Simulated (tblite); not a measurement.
**CH4GeNS2Sb (SMILES [H]/N=[C]1\[S][GeH2][S][SbH]1): GFN1-xTB**

Aim: the energy difference between two shapes of CH4GeNS2Sb at GFN1-xTB, from 2 runs. Input form: a Python script.

Program for the calculation: tblite 0.8.0.

8 further runs of the same task are left out: 8 set aside as unsound or not needed.

### 1 The structure to begin with

CH4GeNS2Sb: 10 atoms, total charge 0, spin state singlet. As SMILES, `[H]/N=[C]1\[S][GeH2][S][SbH]1`. The shape comes from a force field and isn't a relaxed structure. This is one conformer, not always the lowest.

Bond lengths: N1–C2 1.320 Å, C2–S3 1.782 Å, S3–Ge4 2.110 Å, Ge4–S5 2.210 Å, C2–Sb6 2.155 Å, S5–Sb6 2.461 Å, N1–H7 0.980 Å, Ge4–H8 1.561 Å, Ge4–H9 1.627 Å, Sb6–H10 1.742 Å. Some angles: N1–C2–S3 119.6°, N1–C2–Sb6 121.7°, S3–C2–Sb6 118.6°, C2–S3–Ge4 89.0°, S3–Ge4–S5 110.0°, Ge4–S5–Sb6 93.6°, C2–Sb6–S5 93.6°, C2–N1–H7 122.2°, S3–Ge4–H8 110.3°, S3–Ge4–H9 110.8°.

### 2 Energy and gradient at GFN1-xTB

Contents of start.xyz:

```xyz
10

N      1.748300    -1.011000    -1.040200
C      1.240700    -0.159300    -0.168600
S      0.730700    -0.740200     1.436500
Ge    -1.243800    -0.154200     0.979400
S     -1.289100     1.986200     0.432700
Sb     0.910600     1.910500    -0.669200
H      1.859700    -1.963200    -0.835800
H     -1.785100    -0.974500    -0.233400
H     -2.225000    -0.381600     2.257000
H      0.136000     1.436100    -2.155500
```

Contents of job.py:

```python
# GFN1-xTB energy and gradient
import json
import numpy as np
from tblite.interface import Calculator
from tblite.interface import symbols_to_numbers

symbols = list(map(str, np.loadtxt("start.xyz", skiprows=2, usecols=0, dtype=str, ndmin=1)))
numbers = np.array(symbols_to_numbers(symbols))
positions = np.loadtxt("start.xyz", skiprows=2, usecols=(1, 2, 3), ndmin=2) / 0.52917721

calc = Calculator("GFN1-xTB", numbers, positions, charge=0, uhf=0)
res = calc.singlepoint()

print(f"Energy: {res.get('energy') * 627.5095:.8f} kcal/mol")
eps = np.atleast_2d(res.get("orbital-energies")) * 27.211386
occ = np.atleast_2d(res.get("orbital-occupations"))
filled = occ.sum(axis=0) if eps.shape[0] == 1 else occ[0]
homo = np.nonzero(filled > 0.5)[0].max()
print(f"HOMO {eps[0, homo]:.4f} eV")
if homo + 1 < eps.shape[1]:
    print(f"LUMO {eps[0, homo + 1]:.4f} eV, gap {eps[0, homo + 1] - eps[0, homo]:.4f} eV")
mu = res.get("dipole") * 2.541746
print(f"|mu|: {np.linalg.norm(mu):.4f} D, components " + " ".join(f"{c:.4f}" for c in mu))
q = res.get("charges")
g = res.get("gradient")
print("atom     charge      dE/dx        dE/dy        dE/dz   (Eh/bohr)")
for i, s in enumerate(symbols):
    print(f"{s:<2}{i + 1:<3} {q[i]:9.4f} {g[i, 0]:12.7f} {g[i, 1]:12.7f} {g[i, 2]:12.7f}")
print(f"gradient norm {np.linalg.norm(g):.6f} Eh/bohr")
out = {k: np.asarray(res.get(k)).tolist() for k in ("energy", "gradient", "charges", "dipole", "orbital-energies", "orbital-occupations")}
out.update(symbols=symbols, positions=(positions * 0.529177210903).tolist())
json.dump(out, open("results.json", "w"))
```

Run with:

```
python job.py
```

Log:

```text
------------------------------------------------------------
  cycle        total energy    energy error   density error
------------------------------------------------------------
      1     -18.60424582411  -1.8695815E+01   5.5215248E-01
      2     -18.55664260776   4.7603216E-02   4.1540931E-01
      3     -18.99669986640  -4.4005726E-01   2.1057277E-01
      4     -19.04843503578  -5.1735169E-02   1.1435802E-01
      5     -19.08628160684  -3.7846571E-02   5.6243576E-02
      6     -19.10791179600  -2.1630189E-02   1.0227833E-02
      7     -19.10801680801  -1.0501201E-04   3.7176592E-03
      8     -19.10804597589  -2.9167877E-05   1.4644688E-03
      9     -19.10804922590  -3.2500078E-06   7.6634117E-04
     10     -19.10805119107  -1.9651685E-06   1.2441382E-04
     11     -19.10805124174  -5.0670916E-08   6.7088843E-05
     12     -19.10805125350  -1.1762491E-08   8.1952486E-06
------------------------------------------------------------

 total:                                   0.009 sec
Energy: -11990.48368806 kcal/mol
HOMO -11.1534 eV
LUMO -7.8615 eV, gap 3.2919 eV
|mu|: 2.8233 D, components 2.7656 0.2130 0.5262
atom     charge      dE/dx        dE/dy        dE/dz   (Eh/bohr)
N 1     -0.4182    0.0267053   -0.0924104   -0.0265152
C 2      0.1589   -0.0285710    0.0606121    0.0412457
S 3     -0.1298   -0.0219103    0.0064459   -0.0014345
Ge4      0.2470    0.0557626    0.0049705   -0.0071480
S 5     -0.1812   -0.0159343    0.0048534    0.0014009
Sb6      0.2924    0.0175401    0.0040637    0.0094079
H 7      0.2162    0.0005490    0.0271098   -0.0181496
H 8     -0.0646   -0.0042966   -0.0087014   -0.0189904
H 9     -0.0643   -0.0199826   -0.0038070    0.0271350
H 10    -0.0563   -0.0098623   -0.0031367   -0.0069519
gradient norm 0.152883 Eh/bohr
```

Run time: 0.16 s. Hardware: 1 thread of Arm Neoverse V1, shared host.

### 3 The distorted shape: the charge distribution at GFN1-xTB

Contents of calc.py:

```python
import json
import numpy as np
from tblite.interface import Calculator
from tblite.interface import symbols_to_numbers

geometry = """
N      1.695194    -1.012676    -1.119832
C      1.239212    -0.234923    -0.140316
S      0.775247    -0.711186     1.479603
Ge    -1.254585    -0.099271     0.938349
S     -1.270872     2.066118     0.521037
Sb     0.918167     1.792222    -0.631425
H      1.877244    -1.980925    -0.850424
H     -1.814776    -0.958184    -0.204016
H     -2.121820    -0.524631     2.309047
H      0.104981     1.410043    -2.141549
"""
lines = [l.split() for l in geometry.strip().splitlines()]
symbols = [l[0] for l in lines]
numbers = np.array(symbols_to_numbers(symbols))
positions = np.array([l[1:4] for l in lines], float) / 0.5291772

calculator = Calculator("GFN1-xTB", numbers, positions, charge=0, uhf=0)
calculator.add("bond-orders")
calculator.add("molecular-multipoles")
sp = calculator.singlepoint()

thr = 0.2
print(f"Total energy: {sp.get('energy') * 2625.4996:.8f} kJ/mol")
eps = np.atleast_2d(sp.get("orbital-energies")) * 27.211386
occ = np.atleast_2d(sp.get("orbital-occupations"))
filled = occ.sum(axis=0) if eps.shape[0] == 1 else occ[0]
homo = np.nonzero(filled > 0.5)[0].max()
print(f"HOMO {eps[0, homo]:.4f} eV")
if homo + 1 < eps.shape[1]:
    print(f"LUMO {eps[0, homo + 1]:.4f} eV, gap {eps[0, homo + 1] - eps[0, homo]:.4f} eV")
mu = sp.get("dipole") * 2.541746
print(f"dipole: {np.linalg.norm(mu):.4f} D, components " + " ".join(f"{c:.4f}" for c in mu))
q = sp.get("charges")
print("atom     charge    atomic energy/Eh")
for i, (s, e) in enumerate(zip(symbols, sp.get("energies"))):
    print(f"{s:<2}{i + 1:<3} {q[i]:9.4f} {e:14.6f}")
bo = sp.get("bond-orders")
bo = bo[..., 0] if bo.ndim == 3 else bo
print("Bond orders above {}:".format(thr))
for i in range(len(symbols)):
    for k in range(i):
        if bo[i, k] > thr:
            print(f"  {symbols[k]}{k + 1}-{symbols[i]}{i + 1}  {bo[i, k]:.3f}")
print("traceless quadrupole (xx xy yy xz yz zz, e bohr^2):", np.round(sp.get("quadrupole"), 4))
out = {k: np.asarray(sp.get(k)).tolist() for k in ("energy", "gradient", "charges", "dipole", "orbital-energies", "orbital-occupations", "bond-orders", "energies", "quadrupole")}
out.update(symbols=symbols, positions=(positions * 0.529177210903).tolist())
json.dump(out, open("results.json", "w"))
```

Run with:

```
python calc.py
```

Log:

```text
------------------------------------------------------------
  cycle        total energy    energy error   density error
------------------------------------------------------------
      1     -18.59166220054  -1.8672170E+01   5.5014747E-01
      2     -18.52438563541   6.7276565E-02   4.1847843E-01
      3     -18.97484802756  -4.5046239E-01   2.1357769E-01
      4     -19.03965048957  -6.4802462E-02   1.1877230E-01
      5     -19.07940032446  -3.9749835E-02   5.7987430E-02
      6     -19.10286712832  -2.3466804E-02   1.0112731E-02
      7     -19.10294220860  -7.5080285E-05   4.0052249E-03
      8     -19.10297964736  -3.7438759E-05   1.6062861E-03
      9     -19.10298271219  -3.0648271E-06   8.3271944E-04
     10     -19.10298513691  -2.4247220E-06   1.1316348E-04
     11     -19.10298517006  -3.3151586E-08   5.4270839E-05
     12     -19.10298518154  -1.1480935E-08   8.2964792E-06
------------------------------------------------------------

 total:                                   0.009 sec
Total energy: -50154.87995295 kJ/mol
HOMO -10.9827 eV
LUMO -7.8939 eV, gap 3.0888 eV
dipole: 2.5619 D, components 2.5329 -0.0438 0.3820
atom     charge    atomic energy/Eh
N 1     -0.4148      -3.286803
C 2      0.1570      -2.022399
S 3     -0.1386      -3.760975
Ge4      0.2559      -1.749642
S 5     -0.1718      -3.729169
Sb6      0.2933      -2.569878
H 7      0.2035      -0.480672
H 8     -0.0501      -0.505340
H 9     -0.0759      -0.508439
H 10    -0.0586      -0.489669
Bond orders above 0.2:
  N1-C2  1.851
  C2-S3  1.015
  S3-Ge4  1.109
  Ge4-S5  1.183
  C2-Sb6  0.967
  S5-Sb6  1.074
  N1-H7  0.947
  Ge4-H8  0.901
  Ge4-H9  0.884
  Sb6-H10  0.950
traceless quadrupole (xx xy yy xz yz zz, e bohr^2): [ 2.3322 10.1706  4.5365  8.6886 -0.8577 -6.8686]
```

It took 0.16 s on 1 thread of Arm Neoverse V1, shared host.

Atomic charges (e):

| atom | Mulliken |
| --- | --- |
| N1 | -0.415 |
| C2 | +0.157 |
| S3 | -0.139 |
| Ge4 | +0.256 |
| S5 | -0.172 |
| Sb6 | +0.293 |
| H7 | +0.204 |
| H8 | -0.050 |
| H9 | -0.076 |
| H10 | -0.059 |

### 4 Summary of results

Level: GFN1-xTB.

| quantity | value |
| --- | --- |
| first shape: total energy | -19.10805 Eh |
| first shape: dipole moment | 2.82 D |
| first shape: HOMO energy | -11.15 eV |
| first shape: LUMO energy | -7.86 eV |
| first shape: HOMO–LUMO gap | 3.29 eV |
| first shape: largest force on an atom | 5.131 eV/Å |
| distorted shape: total energy | -19.10299 Eh |
| distorted shape: dipole moment | 2.56 D |
| distorted shape: HOMO energy | -10.98 eV |
| distorted shape: LUMO energy | -7.89 eV |
| distorted shape: HOMO–LUMO gap | 3.09 eV |
| distorted shape: largest force on an atom | 4.034 eV/Å |
| energy change with the atoms displaced | 0.138 eV |

**Reading.** With the atoms displaced the energy rises by 0.14 eV (3.2 kcal/mol). The first shape isn't relaxed at this level, so the change isn't measured from a minimum. The largest force (first shape) is 5.13 eV/Å: the shape isn't a stationary point for this species at this level.
